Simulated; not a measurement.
# FGaH₂, SMILES [F][GaH2]: a test of scalar relativity

Computed with the DFT code, driven from Python.

The cells in order, each with its output:

**Cell 1**
```python
import dft as az
import numpy as np
```

**Cell 2**
```python
geometry = (
    az.Crystal.molecule()
    .atom("F", [-0.4841, -0.557, 1.3241])
    .atom("Ga", [-0.0759, 0.4117, -0.2022])
    .atom("H", [-0.9325, -0.5331, -1.2292])
    .atom("H", [1.548, 0.618, 0.0871])
)
```

**Cell 3**
```python
model = geometry.calculation()
model = model.functional("pbe", dispersion="d3bj")
model = model.accuracy("medium")
model = model.forces()
sets = {"none": "cc-pVTZ", "scalar": "cc-pVTZ-DK"}
found = {kind: model.basis(gaussian=basis).pseudopotentials(relativity=kind).run().report for kind, basis in sets.items()}
for kind, each in found.items():
    dipole = 4.803205 * np.linalg.norm(each["charge_distribution"]["dipole_moment_e_ang"])
    print(f"{kind:7s} E = {each['free_energy_ev']:.4f} eV  dipole {dipole:.3f} D  largest force component {np.abs(each['forces_ev_ang']).max():.4f} eV/A")
print(f"relativity lowers the total energy by {found['none']['free_energy_ev'] - found['scalar']['free_energy_ev']:.3f} eV")
```
Output:
```text
none    E = -55118.6611 eV  dipole 3.250 D  largest force component 2.7901 eV/A
scalar  E = -55638.3964 eV  dipole 3.227 D  largest force component 2.8288 eV/A
relativity lowers the total energy by 519.735 eV
```

The total moves by -519.7 eV, nearly all in the cores, and the dipole from 3.25 to 3.23 D.

Notes:
- These settings explore the input space; basis and method may be short of convergence.
- The geometry is a force-field or estimated start, not a minimum of this method. The basis set changes with the Hamiltonian (a set recontracted for scalar relativity), and most of the change in the total lies in the cores.
- Wall time of the script: 3.5 s on 1 thread of Arm Neoverse V2, on a shared host, peak memory 0.18 GiB.
